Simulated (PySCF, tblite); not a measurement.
# C5H14GeS: geometry, infrared bands and NMR shifts

Aim: predict the infrared bands and NMR shifts of C5H14GeS (`CCC[CH2][GeH2][S]C`).

Computed with tblite 0.8.0 and PySCF 2.14.0, with density-fitted response routines of our own, on a single molecule in the gas phase. Atoms are numbered from 0 throughout.

## 1. Starting geometry

21 atoms, charge 0, multiplicity 1; geometry from: force field or distance geometry start.

Bonds of the start (Å): C0–C1 1.50, C1–C2 1.51, C2–C3 1.48, C3–Ge4 1.92, Ge4–S5 2.22, S5–C6 1.83, C0–H7 1.11, C0–H8 1.09, C0–H9 1.12, C1–H10 1.12, C1–H11 1.12, C2–H12 1.14, C2–H13 1.11, C3–H14 1.13, C3–H15 1.13, Ge4–H16 1.57, Ge4–H17 1.56, C6–H18 1.11, C6–H19 1.11, C6–H20 1.11.

## 2. Relaxing the molecule with GFN2-xTB

The job: settings as JSON, then the geometry in Å.

```
{"job": {"kind": "relax", "xc": "GFN2-xTB", "basis": "xTB"}, "charge": 0, "multiplicity": 1}
C     -3.266500    -0.489000    -0.525700
C     -1.840200    -0.569400    -0.065800
C     -1.494900     0.742200     0.595100
C     -0.120300     0.876400     1.117600
Ge     1.285100     0.659400    -0.174600
S      2.335800    -1.293700    -0.020400
C      4.136500    -0.950700     0.005200
H     -3.327400    -0.453200    -1.628700
H     -3.677400     0.452300    -0.147500
H     -3.882000    -1.318500    -0.093800
H     -1.794700    -1.429400     0.650900
H     -1.196300    -0.781900    -0.952100
H     -2.220600     0.853400     1.472300
H     -1.771100     1.514000    -0.158400
H     -0.030600     1.911200     1.566200
H      0.062500     0.189700     1.993700
H      2.368500     1.744800     0.171200
H      0.812300     0.953900    -1.630500
H      4.644900    -1.456800    -0.845200
H      4.350800     0.132700    -0.128700
H      4.616600    -1.270400     0.953500
```

Command:

```console
OMP_NUM_THREADS=1 python probes_run.py task.json out
```

One launch serves the whole session: the jobs run in the order shown.

Log:

```text
step      E/eV     max force
  0    -626.06418    2.245
  1    -626.31322    0.796
  2    -626.37328    0.422
  3    -626.41151    0.436
  4    -626.44348    0.430
  5    -626.46410    0.361
  6    -626.47906    0.253
  7    -626.48830    0.237
  8    -626.49683    0.228
  9    -626.50569    0.253
 10    -626.51433    0.195
 11    -626.52101    0.186
 12    -626.52616    0.180
 13    -626.53130    0.177
 14    -626.53675    0.166
 15    -626.54116    0.138
 16    -626.54411    0.128
 17    -626.54651    0.103
 18    -626.54915    0.125
 19    -626.55184    0.135
 20    -626.55423    0.129
 21    -626.55651    0.116
 22    -626.55900    0.128
 23    -626.56156    0.125
 24    -626.56365    0.094
 25    -626.56515    0.088
 26    -626.56651    0.088
 27    -626.56798    0.116
 28    -626.56931    0.087
 29    -626.57030    0.065
 30    -626.57111    0.070
 31    -626.57210    0.115
 32    -626.57356    0.154
 33    -626.57565    0.145
 34    -626.57833    0.142
 35    -626.58157    0.168
 36    -626.58553    0.173
 37    -626.59012    0.236
 38    -626.59510    0.211
 39    -626.60043    0.158
 40    -626.60600    0.150
 41    -626.61209    0.216
 42    -626.61484    0.305
 43    -626.62214    0.315
 44    -626.62872    0.195
 45    -626.63567    0.114
 46    -626.63969    0.139
 47    -626.64435    0.162
 48    -626.64829    0.177
 49    -626.65145    0.158
 50    -626.65485    0.116
 51    -626.65931    0.111
 52    -626.66238    0.121
 53    -626.66571    0.120
 54    -626.66832    0.101
 55    -626.67050    0.100
 56    -626.67223    0.095
 57    -626.67372    0.091
 58    -626.67523    0.088
 59    -626.67700    0.091
 60    -626.67864    0.076
 61    -626.67997    0.078
 62    -626.68114    0.077
 63    -626.68244    0.081
 64    -626.68380    0.076
 65    -626.68495    0.062
 66    -626.68575    0.058
 67    -626.68638    0.054
 68    -626.68699    0.057
 69    -626.68763    0.053
 70    -626.68818    0.051
 71    -626.68859    0.047
 72    -626.68890    0.043
 73    -626.68919    0.043
 74    -626.68950    0.049
 75    -626.68985    0.046
 76    -626.69023    0.056
 77    -626.69065    0.054
 78    -626.69110    0.059
 79    -626.69165    0.074
 80    -626.69243    0.077
 81    -626.69361    0.110
 82    -626.69536    0.139
 83    -626.69773    0.126
 84    -626.70070    0.161
 85    -626.70404    0.155
 86    -626.70675    0.153
 87    -626.70664    0.249
 88    -626.71058    0.125
 89    -626.71180    0.083
 90    -626.71317    0.086
 91    -626.71429    0.090
 92    -626.71589    0.080
 93    -626.71734    0.061
 94    -626.71838    0.077
 95    -626.71923    0.081
 96    -626.71994    0.054
 97    -626.72055    0.041
 98    -626.72096    0.046
 99    -626.72167    0.049
100    -626.72230    0.048
101    -626.72284    0.053
102    -626.72324    0.058
103    -626.72376    0.060
104    -626.72463    0.086
105    -626.72532    0.077
106    -626.72687    0.074
107    -626.72822    0.065
108    -626.72890    0.044
109    -626.72951    0.040
110    -626.73011    0.045
111    -626.73069    0.046
112    -626.73113    0.029
113    -626.73141    0.025
114    -626.73159    0.026
115    -626.73175    0.029
116    -626.73193    0.021
117    -626.73212    0.035
118    -626.73229    0.026
119    -626.73241    0.027
120    -626.73249    0.024
121    -626.73263    0.019
122    -626.73278    0.022
123    -626.73292    0.023
124    -626.73302    0.019
125    -626.73311    0.022
126    -626.73321    0.022
127    -626.73331    0.020
128    -626.73342    0.021
129    -626.73352    0.025
130    -626.73362    0.024
131    -626.73376    0.029
132    -626.73392    0.032
133    -626.73409    0.030
134    -626.73424    0.024
135    -626.73438    0.025
136    -626.73453    0.027
137    -626.73469    0.025
138    -626.73486    0.035
139    -626.73504    0.039
140    -626.73523    0.034
141    -626.73542    0.027
142    -626.73560    0.025
143    -626.73581    0.031
144    -626.73607    0.038
145    -626.73638    0.038
146    -626.73677    0.049
147    -626.73724    0.059
148    -626.73783    0.060
149    -626.73848    0.059
150    -626.73903    0.060
151    -626.73883    0.128
152    -626.73981    0.046
153    -626.74009    0.046
154    -626.74060    0.037
155    -626.74076    0.032
156    -626.74094    0.020
157    -626.74102    0.019
158    -626.74108    0.017
159    -626.74113    0.019
160    -626.74119    0.016
161    -626.74123    0.011
162    -626.74125    0.012
163    -626.74127    0.013
164    -626.74129    0.013
165    -626.74131    0.012
166    -626.74135    0.012
167    -626.74139    0.014
168    -626.74144    0.019
169    -626.74151    0.023
170    -626.74159    0.023
171    -626.74170    0.024
172    -626.74180    0.022
173    -626.74188    0.020
174    -626.74193    0.015
175    -626.74198    0.015
176    -626.74202    0.016
177    -626.74208    0.016
178    -626.74213    0.015
179    -626.74217    0.016
180    -626.74222    0.017
181    -626.74227    0.017
182    -626.74232    0.017
183    -626.74237    0.016
184    -626.74243    0.016
185    -626.74248    0.019
186    -626.74253    0.020
187    -626.74257    0.019
188    -626.74262    0.018
189    -626.74269    0.023
190    -626.74277    0.026
191    -626.74286    0.023
192    -626.74292    0.016
193    -626.74297    0.018
194    -626.74303    0.018
195    -626.74310    0.019
196    -626.74317    0.017
197    -626.74322    0.013
198    -626.74326    0.014
199    -626.74330    0.014
200    -626.74332    0.012
201    -626.74334    0.009
```

Step by step: (not every step is listed)

```csv
step,energy from step 0 (eV),largest force (eV/Å)
0,0.0000,2.2450
1,-0.2490,0.7957
2,-0.3091,0.4220
3,-0.3473,0.4364
4,-0.3793,0.4304
5,-0.3999,0.3613
6,-0.4149,0.2534
7,-0.4241,0.2368
8,-0.4327,0.2279
26,-0.5023,0.0875
44,-0.5645,0.1953
62,-0.6170,0.0770
80,-0.6282,0.0775
98,-0.6568,0.0464
116,-0.6678,0.0212
134,-0.6701,0.0240
152,-0.6756,0.0463
170,-0.6774,0.0226
188,-0.6784,0.0178
196,-0.6790,0.0175
197,-0.6790,0.0134
198,-0.6791,0.0141
199,-0.6791,0.0141
200,-0.6791,0.0124
201,-0.6792,0.0094
```

Distances of close pairs at the start and the end, largest changes first:

| bond | before (Å) | after (Å) | change (Å) |
| --- | --- | --- | --- |
| C3–Ge4 | 1.921 | 1.989 | +0.067 |
| C2–H12 | 1.144 | 1.094 | -0.050 |
| Ge4–H16 | 1.572 | 1.523 | -0.049 |
| C2–C3 | 1.477 | 1.524 | +0.047 |
| C3–H14 | 1.131 | 1.091 | -0.040 |
| Ge4–H17 | 1.559 | 1.522 | -0.037 |
| C3–H15 | 1.128 | 1.091 | -0.037 |
| C0–H9 | 1.120 | 1.087 | -0.032 |

The next job starts from the end point, and lists it.

## 3. Infrared spectrum with GFN2-xTB

The job: settings as JSON, then the geometry in Å.

```
{"job": {"kind": "ir", "xc": "GFN2-xTB", "basis": "xTB"}, "charge": 0, "multiplicity": 1}
C     -2.941459    -0.803835    -0.646284
C     -1.670028    -0.524037     0.143396
C     -1.537362     0.949070     0.512472
C     -0.248435     1.234630     1.273721
Ge     1.396330     0.857055     0.221721
S      2.216414    -1.143369     0.721842
C      3.719416    -1.120598    -0.311419
H     -2.952595    -0.226497    -1.568721
H     -3.820027    -0.533159    -0.063822
H     -3.008813    -1.858904    -0.900551
H     -1.661647    -1.126025     1.055032
H     -0.799993    -0.818668    -0.453788
H     -2.392282     1.248092     1.126012
H     -1.560335     1.551907    -0.399741
H     -0.223067     2.282606     1.576757
H     -0.215031     0.634410     2.184392
H      2.502180     1.873695     0.472935
H      1.156395     0.931957    -1.278952
H      3.446951    -1.043949    -1.359765
H      4.354255    -0.287936    -0.023077
H      4.230212    -2.059503    -0.127927
```

Log:

```text
mode    cm-1     km/mol
  1      30.5      1.33
  2      35.7      3.60
  3      73.2      0.44
  4      82.1      0.42
  5      96.7      0.07
  6     115.3      1.41
  7     180.7      2.22
  8     205.0      0.11
  9     237.3      0.33
 10     268.5      0.90
 11     386.4     37.34
 12     387.9     38.88
 13     461.9     25.82
 14     547.4     21.23
 15     600.3      7.58
 16     642.6    281.05
 17     714.8      3.80
 18     754.7    143.05
 19     792.4     36.63
 20     851.1    236.85
 21     905.1      5.71
 22     921.4     18.72
 23     944.1      0.01
 24     952.1      9.23
 25    1038.7     11.86
 26    1048.6      0.80
 27    1088.3      4.86
 28    1119.6      2.79
 29    1188.1      3.52
 30    1221.6      0.96
 31    1266.0      1.40
 32    1280.9      0.08
 33    1303.3      0.37
 34    1319.1      2.41
 35    1368.6      0.78
 36    1415.9      1.02
 37    1448.7      4.42
 38    1450.3      0.72
 39    1454.6      7.98
 40    1481.5      0.42
 41    1493.9      0.66
 42    1503.5      3.16
 43    1506.3      1.90
 44    1815.6    267.94
 45    1873.7    558.04
 46    2926.1     34.26
 47    2945.7     80.50
 48    2954.4     19.06
 49    2961.2     52.36
 50    2969.1     27.43
 51    2975.4     61.45
 52    3019.7      5.00
 53    3024.5      9.85
 54    3026.3     53.22
 55    3030.5     45.85
 56    3039.7     30.63
 57    3060.0      3.74
```

The strongest bands and the atoms that carry them (share of the mass-weighted mode):

```csv
cm⁻¹,km/mol,atoms
643,281.1,"H16 42 %, H17 38 %"
755,143.1,"C3 22 %, H14 21 %, H15 13 %, H16 10 %"
851,236.8,"H17 49 %, H16 46 %"
1816,267.9,"H16 56 %, H17 43 %"
1874,558.0,"H17 55 %, H16 43 %"
2946,80.5,"H12 40 %, H13 40 %"
2975,61.5,H10 81 %
3026,53.2,"H8 55 %, H7 35 %"
```

## 4. Shielding tensors: PBE0/pcSseg-1

Settings changed since step 3:

```diff
@@ -1,2 +1,2 @@
-{"job": {"kind": "ir", "xc": "GFN2-xTB", "basis": "xTB"}, "charge": 0, "multiplicity": 1}
+{"job": {"kind": "nmr", "xc": "PBE0", "basis": "pcSseg-1"}, "charge": 0, "multiplicity": 1}
 C     -2.941459    -0.803835    -0.646284
```

With the program's defaults for keys left out, this is: GIAO PBE0/pcSseg-1 NMR shielding, non-relativistic, gas phase.

Log:

```text
coarse grid: 74240 points
cycle   1  E = -2673.1736643962  dE = -2.962e-01  |g| = 9.423e-01  |ddm| = 3.987e+00
cycle   2  E = -2673.1341460926  dE =  3.952e-02  |g| = 1.004e+00  |ddm| = 1.222e+00
cycle   3  E = -2673.2629983305  dE = -1.289e-01  |g| = 9.270e-02  |ddm| = 7.798e-01
cycle   4  E = -2673.2646039148  dE = -1.606e-03  |g| = 2.654e-02  |ddm| = 1.214e-01
cycle   5  E = -2673.2648010864  dE = -1.972e-04  |g| = 5.133e-03  |ddm| = 3.264e-02
cycle   6  E = -2673.2648070157  dE = -5.929e-06  |g| = 1.673e-03  |ddm| = 5.661e-03
final grid: 156032 points
cycle   7  E = -2673.2647497824  dE =  2.138e-07  |g| = 1.987e-03  |ddm| = 4.482e-03
cycle   8  E = -2673.2647490548  dE =  7.276e-07  |g| = 2.610e-03  |ddm| = 4.771e-03
cycle   9  E = -2673.2647508798  dE = -1.825e-06  |g| = 2.037e-04  |ddm| = 2.612e-03
cycle  10  E = -2673.2647508875  dE = -7.665e-09  |g| = 2.272e-05  |ddm| = 1.756e-04
cycle  11  E = -2673.2647508876  dE = -1.232e-10  |g| = 5.323e-06  |ddm| = 2.439e-05
converged SCF energy = -2673.2647508876

GIAO shielding tensors (ppm)
atom      isotropic    diamagn.    paramagn.     s11        s22        s33       span
  0 C      169.797     244.982     -75.185    158.195    162.707    188.489     30.294
  1 C      156.632     249.743     -93.111    144.302    155.836    169.759     25.457
  2 C      153.418     250.027     -96.609    142.242    151.847    166.166     23.924
  3 C      167.241     251.167     -83.926    154.798    166.227    180.697     25.899
  4 Ge    1387.798    2758.362   -1370.564   1281.391   1336.673   1545.330    263.939
  5 S      704.006    1060.204    -356.197    582.791    622.772    906.457    323.666
  6 C      170.190     250.244     -80.054    158.485    161.306    190.778     32.292
  7 H       30.829      29.370       1.459     26.422     29.285     36.778     10.356
  8 H       30.761      28.061       2.700     26.336     28.571     37.376     11.040
  9 H       30.397      28.291       2.106     25.449     27.880     37.862     12.414
 10 H       30.479      33.034      -2.554     25.719     31.237     34.482      8.762
 11 H       30.042      34.117      -4.075     23.235     30.394     36.497     13.262
 12 H       29.993      31.449      -1.457     24.428     29.229     36.321     11.894
 13 H       30.434      33.149      -2.714     26.037     30.256     35.011      8.974
 14 H       30.117      30.840      -0.722     23.497     28.924     37.932     14.435
 15 H       30.543      32.310      -1.766     25.979     29.688     35.963      9.984
 16 H       26.974      30.638      -3.663     19.872     22.421     38.630     18.759
 17 H       27.109      31.448      -4.339     21.434     22.570     37.322     15.888
 18 H       29.682      30.368      -0.687     23.581     27.948     37.516     13.936
 19 H       29.747      28.757       0.991     23.874     27.631     37.737     13.862
 20 H       29.661      28.199       1.462     23.602     26.332     39.049     15.448
```

Run time: 89 s. Hardware: 1 thread of Arm Neoverse N1, shared host; peak memory 0.94 GiB.

The references, computed at this level on geometries of the same kind, shield at (ppm): ¹H TMS 31.72, ¹³C TMS 186.9, ³³S CS2 504, ⁷³Ge GeMe4 1331. Their shielding less the atom's gives the shift. The references are single molecules in the gas phase. Atoms listed in one row are averaged.

```
        atoms                              environment  σ (ppm)  δ (ppm)
           C2                                  sp3 CH2    153.4     33.5
           C1                                  sp3 CH2    156.6     30.3
           C3                     sp3 CH2 bonded to Ge    167.2     19.7
           C0                            methyl carbon    169.8     17.1
           C6                methyl carbon bonded to S    170.2     16.7
     H16, H17   hydrogen on a germanium bonded to C, S    27.04     4.68
H18, H19, H20  hydrogen on a methyl carbon bonded to S    29.70     2.02
     H12, H13                   hydrogen on an sp3 CH2    30.21     1.50
     H10, H11                   hydrogen on an sp3 CH2    30.26     1.46
     H14, H15      hydrogen on an sp3 CH2 bonded to Ge    30.33     1.39
   H7, H8, H9              hydrogen on a methyl carbon    30.66     1.05
          Ge4            germanium bonded to C, S, 2 H     1388      -57
           S5                   sulfur bonded to C, Ge      704     -200
```

Charges from the same density, by scheme (e):

```csv
atoms,Mulliken,IAO,Hirshfeld,ESP fit
C0,-0.26,-0.42,-0.12,-0.49
C1,-0.30,-0.24,-0.07,0.22
C2,-0.23,-0.24,-0.07,0.10
C3,-0.46,-0.48,-0.14,-0.39
Ge4,0.27,0.55,0.31,0.33
S5,-0.24,-0.18,-0.11,-0.29
C6,-0.38,-0.49,-0.12,-0.38
```

Mayer bond orders: C0–C1 1.07, C1–C2 1.02, C2–C3 1.04, C3–Ge4 0.96, Ge4–S5 1.01, S5–C6 0.98.

## 5. Outcome

```
                                                              quantity                                   value
                             strongest single infrared mode (GFN2-xTB)                   1874 cm⁻¹, 558 km/mol
                                          zero-point energy (GFN2-xTB)                          108.4 kcal/mol
                                ¹³C shifts against TMS (PBE0/pcSseg-1)        33.5, 30.3, 19.7, 17.1, 16.7 ppm
¹H shifts against TMS (PBE0/pcSseg-1, means over atoms taken as alike)  4.68, 2.02, 1.50, 1.46, 1.39, 1.05 ppm
                             ⁷³Ge shifts against GeMe4 (PBE0/pcSseg-1)                                 -57 ppm
                                ³³S shifts against CS2 (PBE0/pcSseg-1)                                -200 ppm
```

In words: The optimisation took 201 steps and gained 0.679 eV; among the close pairs (by a distance rule), C3–Ge4 changed most, from 1.921 to 1.989 Å. All 57 modes are real, so the xTB geometry is a minimum. The strongest single mode, at 1874 cm⁻¹, moves mainly H17 and H16. Unscaled tight-binding wavenumbers are off by several per cent, some by more. Its intensities can rank the bands wrongly. At PBE0/pcSseg-1: The largest span, 324 ppm, is at S5, where the paramagnetic term is -356 ppm. Spin-orbit coupling is left out, which matters for shieldings and couplings at and beside the heavy atoms.
